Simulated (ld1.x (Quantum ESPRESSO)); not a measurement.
# Bismuth: generating and testing an ultrasoft potential

Do these settings give a usable potential? It is generated, then checked for transferability, scattering, ghosts and hardness.

The numbers are computed with ld1.x (Quantum ESPRESSO) 7.5 (PBEsol, fully relativistic, spin-unpolarised reference atom).

**1. The atom and the settings**

Typed settings, in words:

| Quantity | Value |
| --- | --- |
| element | bismuth (Bi, Z = 83) |
| type | ultrasoft |
| frozen core | [Xe] 4f14 |
| valence charge | 15 |
| reference configuration | 5d10 6s2 6p3 |
| partial waves | 6s (bound): rcut 1.65, rcutus 2.15 bohr; 6s channel at -0.45 Ry: rcut 1.65, rcutus 2.15 bohr; 6p (bound): rcut 1.65, rcutus 2.25 bohr; 6p channel at 0.4 Ry: rcut 1.65, rcutus 2.25 bohr; 5d (bound): rcut 1.70, rcutus 2.15 bohr; 5d channel at -1.6 Ry: rcut 1.70, rcutus 2.15 bohr; 5f channel at -0.1 Ry: rcut 2.05, rcutus 2.25 bohr |
| local potential | all-electron potential smoothed inside 1.80 bohr (lloc = -1) |
| core correction | a·sin(br)/r model core inside 1.80 bohr |
| augmentation charge | built from norm-conserving waves at rcut, not smoothed further |

The outer shells as boxes (Hund's rule for the drawing; the calculation is spin-unpolarised):

```
[Xe] core
4f [↑↓][↑↓][↑↓][↑↓][↑↓][↑↓][↑↓]
5d [↑↓][↑↓][↑↓][↑↓][↑↓]
6s [↑↓]
6p [↑ ][↑ ][↑ ]
```

The nodes and maxima of the atom's own shells, from an earlier all-electron run, set the scale for the radii.

All-electron outer shells of the reference configuration (PBEsol, scalar-relativistic, ld1.x):

```
shell  level (eV)  outermost node (bohr)  outermost maximum (bohr)
   4f     -152.63                      –                      0.34
   5p      -95.82                   0.48                      0.86
   5d      -27.06                   0.51                      1.03
   6s      -14.53                   0.98                      1.86
   6p       -4.60                   1.14                      2.44
```

**2. Generating the potential**

Input file Bi.in:

```
 &input
   title='Bi', zed=83., rel=2, dft='PBESOL', iswitch=3,
   config='[Xe] 4f14 5d10 5f-2 6s2 6p3', rel_dist='average',
   nld=7, rlderiv=2.45, eminld=-4.0, emaxld=5.0, deld=0.02
 /
 &inputp
   pseudotype=3, tm=.true., lloc=-1, rcloc=1.80,
   nlcc=.true., rcore=1.80,
   file_pseudopw='Bi.UPF', file_wfcaegen='ae.wfc', file_wfcncgen='nc.wfc', file_beta='beta', file_chi='chi', file_wfcusgen='us.wfc'
 /
7
6S  1  0   2.00   0.00  1.65  2.15  0.0
6S  1  0   0.00  -0.45  1.65  2.15  0.0
6P  2  1   3.00   0.00  1.65  2.25  0.0
6P  2  1   0.00   0.40  1.65  2.25  0.0
5D  3  2  10.00   0.00  1.70  2.15  0.0
5D  3  2   0.00  -1.60  1.70  2.15  0.0
5F  4  3  -2.00  -0.10  2.05  2.25  0.0
 &test
   configts(1)='5d10 6s2 6p3'
 /
```

On the command line:

```bash
$ ld1.x < Bi.in > Bi.out
```

The output, Bi.out (without the banner and most projector matrices):

```text
     Program LD1 v.7.5

     !!!!!!!!!!!!!!!!!!! WARNING !!!!!!!!!!!!!!!!!!!!!!!
     Message from routine ld1_readin:
     US requires at least two energies per channel 5F
     !!!!!!!!!!!!!!!!!!!!!!!!!!!!!!!!!!!!!!!!!!!!!!!!!!!

     !!!!!!!!!!!!!!!!!!! WARNING !!!!!!!!!!!!!!!!!!!!!!!
     Message from routine ld1_readin:
     US requires at least two energies per channel 5F
     !!!!!!!!!!!!!!!!!!!!!!!!!!!!!!!!!!!!!!!!!!!!!!!!!!!
     --------------------------- All-electron run ----------------------------

     Bi
     dirac relativistic calculation

     atomic number is 83.00
     dft =PBESOL   lsd =0 sic =0 latt =0  beta=0.20 tr2=1.0E-14
     Exchange-correlation= PBESOL
                           (   1   4  10   8   0   0   0)
     mesh =1283 r(mesh) = 100.09897 a.u. xmin = -7.00 dx = 0.01250
     1 Ry =  13.60569312 eV, c = 137.03599908

     n l j   nl                  e(Ry)          e(Ha)          e(eV)
     Spin orbit split results
     1 0 0.5 1S 1( 2.00)     -6651.0140     -3325.5070    -90491.6558
     2 0 0.5 2S 1( 2.00)     -1193.9244      -596.9622    -16244.1693
     2 1 0.5 2P 1( 2.00)     -1147.0283      -573.5141    -15606.1147
     2 1 1.5 2P 1( 4.00)      -976.5882      -488.2941    -13287.1593
     3 0 0.5 3S 1( 2.00)      -288.1348      -144.0674     -3920.2731
     3 1 0.5 3P 1( 2.00)      -266.9705      -133.4852     -3632.3186
     3 1 1.5 3P 1( 4.00)      -228.8113      -114.4057     -3113.1365
     4 0 0.5 4S 1( 2.00)       -66.0955       -33.0478      -899.2752
     4 1 0.5 4P 1( 2.00)       -56.9009       -28.4505      -774.1765
     4 1 1.5 4P 1( 4.00)       -47.4898       -23.7449      -646.1312
     3 2 1.5 3D 1( 4.00)      -194.1743       -97.0871     -2641.8756
     3 2 2.5 3D 1( 6.00)      -186.0842       -93.0421     -2531.8039
     5 0 0.5 5S 1( 2.00)       -11.5555        -5.7778      -157.2212
     5 1 0.5 5P 1( 2.00)        -8.3662        -4.1831      -113.8274
     5 1 1.5 5P 1( 4.00)        -6.5479        -3.2740       -89.0892
     4 2 1.5 4D 1( 4.00)       -32.5494       -16.2747      -442.8565
     4 2 2.5 4D 1( 6.00)       -30.7932       -15.3966      -418.9632
     4 3 2.5 4F 1( 6.00)       -11.3977        -5.6988      -155.0735
     4 3 3.5 4F 1( 8.00)       -10.9941        -5.4971      -149.5826
     5 2 1.5 5D 1( 4.00)        -2.1111        -1.0555       -28.7224
     5 2 2.5 5D 1( 6.00)        -1.8903        -0.9452       -25.7190
     6 0 0.5 6S 1( 2.00)        -1.0622        -0.5311       -14.4522
     6 1 0.5 6P 1( 1.00)        -0.4432        -0.2216        -6.0300
     6 1 1.5 6P 1( 2.00)        -0.3003        -0.1502        -4.0864
     Averaged results
     1 0     1S 1( 2.00)     -6651.0140     -3325.5070    -90491.6558
     2 0     2S 1( 2.00)     -1193.9244      -596.9622    -16244.1693
     2 1     2P 1( 6.00)     -1033.4016      -516.7008    -14060.1444
     3 0     3S 1( 2.00)      -288.1348      -144.0674     -3920.2731
     3 1     3P 1( 6.00)      -241.5310      -120.7655     -3286.1972
     4 0     4S 1( 2.00)       -66.0955       -33.0478      -899.2752
     4 1     4P 1( 6.00)       -50.6268       -25.3134      -688.8130
     3 2     3D 1(10.00)      -189.3202       -94.6601     -2575.8325
     5 0     5S 1( 2.00)       -11.5555        -5.7778      -157.2212
     5 1     5P 1( 6.00)        -7.1540        -3.5770       -97.3353
     4 2     4D 1(10.00)       -31.4957       -15.7478      -428.5205
     4 3     4F 1(14.00)       -11.1671        -5.5835      -151.9358
     5 2     5D 1(10.00)        -1.9786        -0.9893       -26.9203
     5 3     5F 1( 0.00)        -0.6070        -0.3035        -8.2584
     6 0     6S 1( 2.00)        -1.0622        -0.5311       -14.4522
     6 1     6P 1( 3.00)        -0.3480        -0.1740        -4.7342

     final scf error:  3.7E-15 reached in  26 iterations

     Etot =  -43151.456244 Ry,  -21575.728122 Ha, -587105.471470 eV

     Ekin =   50477.039085 Ry,   25238.519542 Ha,  686775.103546 eV
     Encl = -109438.486313 Ry,  -54719.243156 Ha,-1488986.460614 eV
     Eh   =   16595.656305 Ry,    8297.828153 Ha,  225795.406863 eV
     Exc  =    -785.665322 Ry,    -392.832661 Ha,  -10689.521266 eV

     normalization and overlap integrals

     s(1S/1S) =  1.000000  <r> =   0.0158  <r2> =    0.0003  r(max) =   0.0096
     s(2S/2S) =  1.000000  <r> =   0.0658  <r2> =    0.0052  r(max) =   0.0561
     s(2P/2P) =  1.000000  <r> =   0.0539  <r2> =    0.0036  r(max) =   0.0415
     s(2P/2P) =  1.000000  <r> =   0.0629  <r2> =    0.0048  r(max) =   0.0489
     s(3S/3S) =  1.000000  <r> =   0.1710  <r2> =    0.0336  r(max) =   0.1582
     s(3P/3P) =  1.000000  <r> =   0.1616  <r2> =    0.0305  r(max) =   0.1486
     s(3P/3P) =  1.000000  <r> =   0.1780  <r2> =    0.0368  r(max) =   0.1643
     s(4S/4S) =  1.000000  <r> =   0.3770  <r2> =    0.1606  r(max) =   0.3565
     s(4P/4P) =  1.000000  <r> =   0.3778  <r2> =    0.1626  r(max) =   0.3521
     s(4P/4P) =  1.000000  <r> =   0.4126  <r2> =    0.1935  r(max) =   0.3843
     s(3D/3D) =  1.000000  <r> =   0.1545  <r2> =    0.0280  r(max) =   0.1279
     s(3D/3D) =  1.000000  <r> =   0.1595  <r2> =    0.0297  r(max) =   0.1312
     s(5S/5S) =  1.000000  <r> =   0.8314  <r2> =    0.7745  r(max) =   0.7739
     s(5P/5P) =  1.000000  <r> =   0.8851  <r2> =    0.8831  r(max) =   0.8034
     s(5P/5P) =  1.000000  <r> =   0.9751  <r2> =    1.0723  r(max) =   0.8879
     s(4D/4D) =  1.000000  <r> =   0.4162  <r2> =    0.2001  r(max) =   0.3748
     s(4D/4D) =  1.000000  <r> =   0.4273  <r2> =    0.2107  r(max) =   0.3843
     s(4F/4F) =  1.000000  <r> =   0.4381  <r2> =    0.2292  r(max) =   0.3391
     s(4F/4F) =  1.000000  <r> =   0.4443  <r2> =    0.2356  r(max) =   0.3434
     s(5D/5D) =  1.000000  <r> =   1.2113  <r2> =    1.6988  r(max) =   1.0188
     s(5D/5D) =  1.000000  <r> =   1.2555  <r2> =    1.8285  r(max) =   1.0446
     s(6S/6S) =  1.000000  <r> =   2.1746  <r2> =    5.3578  r(max) =   1.8798
     s(6P/6P) =  1.000000  <r> =   2.7414  <r2> =    8.6861  r(max) =   2.2393
     s(6P/6P) =  1.000000  <r> =   3.1848  <r2> =   11.7838  r(max) =   2.5694

     ------------------------ End of All-electron run ------------------------

     --------------------- Generating US pseudopotential ---------------------

      Generating local potential from pseudized AE potential:
      Matching radius rcloc =   1.8000

      Local pseudo, rcloc= 1.788 Estimated cut-off energy=     7.88 Ry

      Computing core charge for nlcc:

       r > 1.81 : true rho core
       r < 1.81 : rho core = a sin(br)/r    a=   0.76  b=   1.56

      Integrated core pseudo-charge :   1.02

     Fully relativistic calculation: |psi|^2

     Wfc 6S LC norm =  0.99988397 SC norm =  0.00011317 missing  0.00000286

     Wfc 6P LC norm =  0.99992971 SC norm =  0.00007001 missing  0.00000028

     Wfc 6P LC norm =  0.99994919 SC norm =  0.00004523 missing  0.00000558

     Wfc 5D LC norm =  0.99963661 SC norm =  0.00036334 missing  0.00000005

     Wfc 5D LC norm =  0.99966004 SC norm =  0.00033932 missing  0.00000064

      Wfc   6S  rcut= 1.659  Using Troullier-Martins method
      Wfc-us  6S rcutus= 2.130  Estimated cut-off energy=    10.34 Ry

      Wfc   6S  rcut= 1.659  Using Troullier-Martins method
      Wfc-us  6S rcutus= 2.130  Estimated cut-off energy=    11.46 Ry

      Wfc   6P  rcut= 1.659  Using Troullier-Martins method
      Wfc-us  6P rcutus= 2.239  Estimated cut-off energy=    14.94 Ry

      Wfc   6P  rcut= 1.659  Using Troullier-Martins method
      Wfc-us  6P rcutus= 2.239  Estimated cut-off energy=    14.47 Ry

      Wfc   6P  rcut= 1.659  Using Troullier-Martins method
      Wfc-us  6P rcutus= 2.239  Estimated cut-off energy=    16.38 Ry

      Wfc   6P  rcut= 1.659  Using Troullier-Martins method
      Wfc-us  6P rcutus= 2.239  Estimated cut-off energy=    15.38 Ry

      Wfc   5D  rcut= 1.701  Using Troullier-Martins method
      Wfc-us  5D rcutus= 2.130  Estimated cut-off energy=    27.02 Ry

      Wfc   5D  rcut= 1.701  Using Troullier-Martins method
      Wfc-us  5D rcutus= 2.130  Estimated cut-off energy=    26.88 Ry

      Wfc   5D  rcut= 1.701  Using Troullier-Martins method
      Wfc-us  5D rcutus= 2.130  Estimated cut-off energy=    39.74 Ry

      Wfc   5D  rcut= 1.701  Using Troullier-Martins method
      Wfc-us  5D rcutus= 2.130  Estimated cut-off energy=    32.20 Ry

      Wfc   5F  rcut= 2.026  Using Troullier-Martins method
      Wfc-us  5F rcutus= 2.239  Estimated cut-off energy=    28.23 Ry

      Wfc   5F  rcut= 2.026  Using Troullier-Martins method
      Wfc-us  5F rcutus= 2.239  Estimated cut-off energy=    28.22 Ry

     ------------------- End of pseudopotential generation -------------------

     [... the all-electron block is printed once more ...]


     Computing logarithmic derivative in   2.45943
     Message from routine run_pseudo:
     Warning: convergence not achieved
     Computing logarithmic derivative in   2.45943
     Computing the partial wave expansion
     R is outside the sphere for l=    0 j= 0.50
     R is outside the sphere for l=    0 j= 0.50
     R is outside the sphere for l=    1 j= 0.50
     R is outside the sphere for l=    1 j= 0.50
     R is outside the sphere for l=    1 j= 1.50
     R is outside the sphere for l=    1 j= 1.50
     R is outside the sphere for l=    2 j= 1.50
     R is outside the sphere for l=    2 j= 1.50
     R is outside the sphere for l=    2 j= 2.50
     R is outside the sphere for l=    2 j= 2.50
     R is outside the sphere for l=    3 j= 2.50
     R is outside the sphere for l=    3 j= 3.50

     ---------------------- Testing the pseudopotential ----------------------

     Bi
     dirac relativistic calculation

     atomic number is 83.00   valence charge is 15.00
     dft =PBESOL   lsd =0 sic =0 latt =0  beta=0.20 tr2=1.0E-14
     mesh =1283 r(mesh) = 100.09897 xmin = -7.00 dx = 0.01250

     n l  j  nl             e AE (Ry)       e PS (Ry)    De AE-PS (Ry)
     3 2 1.5 5D   1( 4.00)       -2.11106       -2.11106       -0.00000
     3 2 2.5 5D   1( 6.00)       -1.89031       -1.89031        0.00000
     1 0 0.5 6S   1( 2.00)       -1.06222       -1.06222        0.00000
     2 1 0.5 6P   1( 1.00)       -0.44319       -0.44319       -0.00000
     2 1 1.5 6P   1( 2.00)       -0.30034       -0.30035        0.00000

     eps = 4.2E-11  iter =201

     Etot =  -43151.456244 Ry,  -21575.728122 Ha, -587105.471470 eV
     Etotps =  -142.477970 Ry,     -71.238985 Ha,   -1938.511532 eV

     Ekin =      28.814471 Ry,      14.407236 Ha,     392.040852 eV
     Encl =    -312.455033 Ry,    -156.227516 Ha,   -4251.167293 eV
     Ehrt =     123.201853 Ry,      61.600927 Ha,    1676.246607 eV
     Ecxc =     -17.466878 Ry,      -8.733439 Ha,    -237.648985 eV
     (Ecc =      -0.626466 Ry,      -0.313233 Ha,      -8.523498 eV)
     Epseu=      35.427617 Ry,      17.713809 Ha,     482.017287 eV

     ---------------------- End of pseudopotential test ----------------------
```

It took 15 s on 1 thread, shared host. This counts the later configuration tests of the new file too.

[end of part 1 of 2]
